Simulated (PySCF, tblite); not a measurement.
# C5H4FNSe+ (doublet): geometry, infrared bands and EPR parameters

Aim: predict the infrared bands and EPR parameters of C5H4FNSe+ (doublet) (`[CH2+][CH]c1cc(F)[se]n1`).

The runs use tblite 0.8.0 and PySCF 2.14.0, with density-fitted response routines of our own; the level of theory stands in each step. All values are computed, except where a source is named. Atoms are numbered from 0 throughout.

**1. Starting geometry**

12 atoms, charge 1, multiplicity 2; geometry from: force field or distance geometry start.

Bonds of the start (Å): C0–C1 1.51, C1–C2 1.50, C2–C3 1.35, C3–C4 1.36, C4–F5 1.36, C4–Se6 1.87, Se6–N7 1.78, N7–C2 1.33, C0–H8 1.10, C0–H9 1.09, C1–H10 1.11, C3–H11 1.11.

**2. Geometry optimisation with GFN2-xTB**

Job settings and geometry (Å):

```
{"job": {"kind": "relax", "xc": "GFN2-xTB", "basis": "xTB"}, "charge": 1, "multiplicity": 2}
C      2.050000     0.525600    -0.242300
C      1.428600    -0.824000     0.002300
C     -0.034300    -0.619800    -0.273400
C     -0.833600     0.133100     0.506000
C     -2.145300     0.237000     0.152100
F     -3.119600     0.933800     0.789300
Se    -2.330900    -0.749100    -1.427700
N     -0.600900    -1.167800    -1.341800
H      1.687100     1.102000    -1.102900
H      2.814500     0.932600     0.415500
H      1.553200    -1.133800     1.065200
H     -0.467600     0.629800     1.431800
```

Started as:

```console
OMP_NUM_THREADS=1 python probes_run.py task.json out
```

The driver reads the jobs from task.json and runs them one after another.

Output:

```text
step      E/eV     max force
  0    -624.30338    6.461
  1    -625.26123    3.024
  2    -625.49606    1.964
  3    -625.68279    1.007
  4    -625.73158    0.860
  5    -625.76814    0.599
  6    -625.79307    0.546
  7    -625.82137    0.605
  8    -625.85442    0.639
  9    -625.89370    0.514
 10    -625.93595    0.675
 11    -625.97887    0.724
 12    -626.02972    0.621
 13    -626.07891    0.647
 14    -626.10966    0.489
 15    -626.12785    0.372
 16    -626.13718    0.457
 17    -626.14671    0.333
 18    -626.16003    0.261
 19    -626.16632    0.245
 20    -626.17452    0.253
 21    -626.18173    0.219
 22    -626.18907    0.236
 23    -626.19555    0.237
 24    -626.20236    0.251
 25    -626.21077    0.320
 26    -626.22121    0.328
 27    -626.23157    0.264
 28    -626.23922    0.264
 29    -626.24515    0.239
 30    -626.25095    0.275
 31    -626.26045    0.273
 32    -626.27763    0.336
 33    -626.30438    0.635
 34    -626.32690    0.576
 35    -626.35183    0.391
 36    -626.33439    1.277
 37    -626.37008    1.112
 38    -626.40744    0.537
 39    -626.42519    0.311
 40    -626.44532    0.349
 41    -626.46431    0.308
 42    -626.48035    0.347
 43    -626.49210    0.316
 44    -626.50777    0.325
 45    -626.51830    0.410
 46    -626.52600    0.413
 47    -626.53525    0.273
 48    -626.54455    0.348
 49    -626.55173    0.461
 50    -626.55969    0.400
 51    -626.56875    0.190
 52    -626.57342    0.167
 53    -626.57751    0.169
 54    -626.58061    0.162
 55    -626.58409    0.188
 56    -626.58717    0.147
 57    -626.59061    0.129
 58    -626.59375    0.131
 59    -626.59657    0.140
 60    -626.59932    0.181
 61    -626.60231    0.200
 62    -626.60487    0.165
 63    -626.60644    0.150
 64    -626.60726    0.105
 65    -626.60789    0.087
 66    -626.60847    0.046
 67    -626.60881    0.045
 68    -626.60902    0.042
 69    -626.60912    0.038
 70    -626.60922    0.029
 71    -626.60937    0.026
 72    -626.60952    0.032
 73    -626.60966    0.032
 74    -626.60978    0.026
 75    -626.60985    0.021
 76    -626.60990    0.015
 77    -626.60993    0.013
 78    -626.60996    0.010
 79    -626.60999    0.012
 80    -626.61001    0.013
 81    -626.61002    0.010
 82    -626.61002    0.007
```

Relaxation path: (not every step is listed)

```
step  energy from step 0 (eV)  largest force (eV/Å)
   0                   0.0000                6.4615
   1                  -0.9579                3.0242
   2                  -1.1927                1.9644
   3                  -1.3794                1.0072
   4                  -1.4282                0.8595
   5                  -1.4648                0.5990
   6                  -1.4897                0.5465
   7                  -1.5180                0.6051
   8                  -1.5510                0.6395
  14                  -1.8063                0.4885
  20                  -1.8711                0.2529
  26                  -1.9178                0.3284
  32                  -1.9743                0.3358
  38                  -2.1041                0.5366
  44                  -2.2044                0.3250
  50                  -2.2563                0.4004
  56                  -2.2838                0.1473
  62                  -2.3015                0.1650
  68                  -2.3056                0.0424
  74                  -2.3064                0.0262
  77                  -2.3066                0.0130
  78                  -2.3066                0.0102
  79                  -2.3066                0.0116
  80                  -2.3066                0.0134
  81                  -2.3066                0.0102
  82                  -2.3066                0.0067
```

Close pairs (by a distance rule), those that changed most:

```
  bond  before (Å)  after (Å)  change (Å)
 C0–C1       1.506      1.355      -0.150
 C2–C3       1.347      1.438      +0.092
 C1–C2       1.503      1.426      -0.076
Se6–N7       1.782      1.714      -0.068
C4–Se6       1.872      1.937      +0.065
 C4–F5       1.357      1.300      -0.057
C3–H11       1.113      1.077      -0.036
C1–H10       1.114      1.082      -0.032
```

The final coordinates are the input of the step that follows.

**3. Infrared spectrum with GFN2-xTB**

Job settings and geometry (Å):

```
{"job": {"kind": "ir", "xc": "GFN2-xTB", "basis": "xTB"}, "charge": 1, "multiplicity": 2}
C      2.325851     0.071469    -0.549092
C      1.302802     0.053933     0.339904
C     -0.064142    -0.005778    -0.062176
C     -1.164878    -0.019145     0.863352
C     -2.347039    -0.077670     0.220552
F     -3.549946    -0.105252     0.711780
Se    -2.057204    -0.121665    -1.694157
N     -0.377101    -0.052909    -1.363465
H      2.134728     0.039234    -1.610954
H      3.351572     0.116916    -0.219515
H      1.495300     0.085690     1.404556
H     -1.048745     0.014490     1.933190
```

Output:

```text
mode    cm-1     km/mol
  1      90.5      1.20
  2     158.1      3.10
  3     172.9      0.47
  4     243.7     21.54
  5     257.8     10.97
  6     387.6      0.14
  7     410.3     10.89
  8     419.1      2.69
  9     430.8      0.56
 10     536.2      5.66
 11     576.8      1.51
 12     663.3      3.15
 13     782.3     12.54
 14     814.0     35.00
 15     892.6      9.65
 16     934.7      0.26
 17     944.3     37.14
 18    1034.5      7.87
 19    1099.4      0.19
 20    1138.4    171.91
 21    1234.3     87.08
 22    1286.8     26.51
 23    1318.3    129.43
 24    1394.4      1.92
 25    1538.9    337.15
 26    1597.5    103.18
 27    3069.6      4.29
 28    3089.3     39.66
 29    3122.6     21.24
 30    3132.9      9.07
```

Which atoms move in the most intense modes:

```
cm⁻¹  km/mol                       atoms
 814    35.0           H11 73 %, C3 20 %
 944    37.1   H8 41 %, H9 29 %, C0 20 %
1138   171.9   C4 42 %, F5 26 %, C3 25 %
1234    87.1  H10 31 %, C2 21 %, C3 17 %
1318   129.4   H9 27 %, H8 25 %, C2 20 %
1539   337.1            C1 47 %, C0 33 %
1598   103.2            C4 55 %, C3 28 %
3089    39.7            H8 54 %, H9 40 %
```

**4. EPR parameters: B3LYP/def2-TZVP-core+pcH-1**

Same as in step 3 but for these lines:

```diff
@@ -1,2 +1,2 @@
-{"job": {"kind": "ir", "xc": "GFN2-xTB", "basis": "xTB"}, "charge": 1, "multiplicity": 2}
+{"job": {"kind": "epr", "basis": "pcH-1"}, "charge": 1, "multiplicity": 2}
 C      2.325851     0.071469    -0.549092
```

Method: UKS B3LYP, def2-TZVP-core on Se, pcH-1 on C F H N, non-relativistic, mean-field spin-orbit, GIAO.

Output:

```text
UKS, coarse grid
  cycle   1  E = -2748.63926264  |g| = 1.56e+00
  cycle   2  E = -2748.21385554  |g| = 1.27e+00
  cycle   3  E = -2748.31843345  |g| = 9.25e-01
  cycle   4  E = -2748.73715976  |g| = 3.16e-01
  cycle   5  E = -2748.78380232  |g| = 1.05e-01
  cycle   6  E = -2748.78672015  |g| = 6.06e-02
  cycle   7  E = -2748.78857951  |g| = 1.50e-02
  cycle   8  E = -2748.78866945  |g| = 5.05e-03
  cycle   9  E = -2748.78869306  |g| = 2.87e-03
  cycle  10  E = -2748.78869800  |g| = 1.06e-03
  cycle  11  E = -2748.78870243  |g| = 8.69e-04
UKS, final grid
  cycle   1  E = -2748.78864642  |g| = 1.37e-03
  cycle   2  E = -2748.78864411  |g| = 2.57e-03
  cycle   3  E = -2748.78864746  |g| = 1.61e-04
  cycle   4  E = -2748.78864749  |g| = 1.13e-04
  cycle   5  E = -2748.78864751  |g| = 7.20e-05
  cycle   6  E = -2748.78864752  |g| = 4.65e-05
  cycle   7  E = -2748.78864752  |g| = 2.05e-05
E = -2748.78864752 Eh   <S^2> = 0.7633 (exact 0.7500)
g shifts (ppm)      1          2          3
  rmc          -204       -204       -204
  gc            -15         56         44
  oz_so          21      10755      33227
  total        -198      10608      33069
hyperfine (MHz)  atom isotope    a_iso     a_fc   dipolar eigenvalues
    0   13C      26.04      26.07    -29.30    -28.79     58.09
    1   13C     -11.57     -11.01     -5.13     -2.98      8.12
    2   13C       7.23       7.52    -11.15     -9.53     20.69
    3   13C      -6.54      -6.57     -3.34      0.98      2.37
    4   13C      -3.56      -2.67     -3.79     -2.07      5.87
    5   19F       4.55      10.22    -30.79    -26.18     56.97
    6  77Se      -6.01       7.15   -176.95   -163.69    340.65
    7   14N       8.56       7.32     -9.52     -9.05     18.57
    8    1H     -23.25     -23.26    -10.98     -3.18     14.15
    9    1H     -24.08     -24.09    -14.10     -2.15     16.25
   10    1H      -3.42      -3.33     -3.51     -2.88      6.39
   11    1H       0.00      -0.03     -1.62     -0.60      2.22
```

Wall time 3.4 min (1 thread of Arm Neoverse V2, shared host); peak memory 1.3 GiB.

Principal g values 2.00212, 2.01293, 2.03539; g(iso) = 2.01681, against 2.00232 for a free electron.

Mean a(iso) over the nuclei that a row names, and the largest dipolar term of the row (other rows stand at the frozen geometry):

```
nuclei  isotope  a(iso) (MHz)  a(iso) (G, at g = 2.0023)  largest dipolar term (MHz)
    C0      13C          26.0                        9.3                        58.1
H8, H9       1H         -23.7                       -8.4                        16.3
    C1      13C         -11.6                       -4.1                         8.1
    N7      14N           8.6                        3.1                        18.6
    C2      13C           7.2                        2.6                        20.7
    C3      13C          -6.5                       -2.3                        -3.3
   Se6     77Se          -6.0                       -2.1                       340.6
    F5      19F           4.5                        1.6                        57.0
    C4      13C          -3.6                       -1.3                         5.9
   H10       1H          -3.4                       -1.2                         6.4
   H11       1H           0.0                        0.0                         2.2
```

Mulliken spin populations:

```
atom  value (e)
  C0       0.37
  C1       0.03
  C2       0.10
  C3      -0.03
  C4       0.03
  F5       0.01
 Se6       0.35
  N7       0.17
  H8      -0.01
  H9      -0.02
 H10       0.00
 H11       0.00
```

In first order the couplings over 0.8 MHz of 1H, 14N, 19F give 36 distinct lines over 25.8 G, if the averaged nuclei exchange fast; the same motion can average rows kept apart here too.

Orbitals, density, ELF and potential are computed afterwards from the orbital file.

ELF in a plane through or near 12 of the atoms.

Ten even steps from ' ' (0.00) to '@' (1.00):
```
                                                        
                                  ....                  
                                --##%%**--              
                        ....    ++%%%%%%**::            
                ::    ..****::..==----%%##--            
            ..##@@**  ..%%@@##==::****++**::            
            --@@@@@@--..%%@@--%%--++++==--              
            ::%%@@@@++  ++##::##++--==##::              
        ..--==**%%%%==  ..**%%++..--%%##::::++==..      
        ##@@@@%%==::##==**::..++..==::::**##%%##::      
      ::@@@@@@@@##%%++::%%**==@@--##%%::##--++##::      
        @@@@@@@@==++::**++++****++--##::++%%%%**..      
        --%%%%==  ==@@@@##..::**####==  ::****--        
          ..      %%@@@@@@..::@@@@@@%%    ..::          
                  %%@@@@@@  ..@@@@@@@@                  
                  ==%%@@++    %%@@@@##                  
                    ..        ..==--                    
                                                        
                                                        
                                                        
```
The map spans 12.4 Å across and 9.1 Å up, centred on the molecule. Atoms in the plane (x, y in Å): C0 (-2.4, 0.2), C1 (-1.2, -0.5), C2 (0.1, 0.1), C3 (1.3, -0.7), C4 (2.4, 0.1), F5 (3.6, -0.2), Se6 (1.8, 2.0), N7 (0.2, 1.4), H8 (-2.3, 1.3), H9 (-3.4, -0.2), H10 (-1.3, -1.6), H11 (1.3, -1.8).

On the surface of density 0.002 e/bohr³ the electrostatic potential runs from 3.15 V near F5 to 5.89 V near Se6.

The spin density lies nearest to Se6 31 %; C0 24 %; N7 15 %; C2 9 %.

**5. Outcome**

```
                                 quantity                  value
strongest single infrared mode (GFN2-xTB)  1539 cm⁻¹, 337 km/mol
             zero-point energy (GFN2-xTB)          46.9 kcal/mol
                           g(iso) (B3LYP)                2.01681
                                     ⟨S²⟩     0.763 (exact 0.75)
       largest a(iso) (averaged by class)    13C on C0, 26.0 MHz
```

What this shows: Relaxing lowered the energy by 2.307 eV in 82 steps; the close pair that moved most is C0–C1, from 1.506 to 1.355 Å. No mode is imaginary among the 30: a minimum at this level. The strongest single mode, at 1539 cm⁻¹, moves mainly C1 and C0. Unscaled tight-binding wavenumbers are off by several per cent, some by more. Its intensities can rank the bands wrongly. The largest spin populations lie on C0 (0.37 e), Se6 (0.35 e). The isotropic g lies 14.5 ppt above the free-electron value. The hyperfine terms hold no scalar relativity, which the heavier nuclei need. These values are for one conformer; the search (at its own cheap level) found 2 more, at 0.00, 1.14 kcal/mol (those within 0.05 may be mirror or relabelled copies), and measured spectra average over such forms.
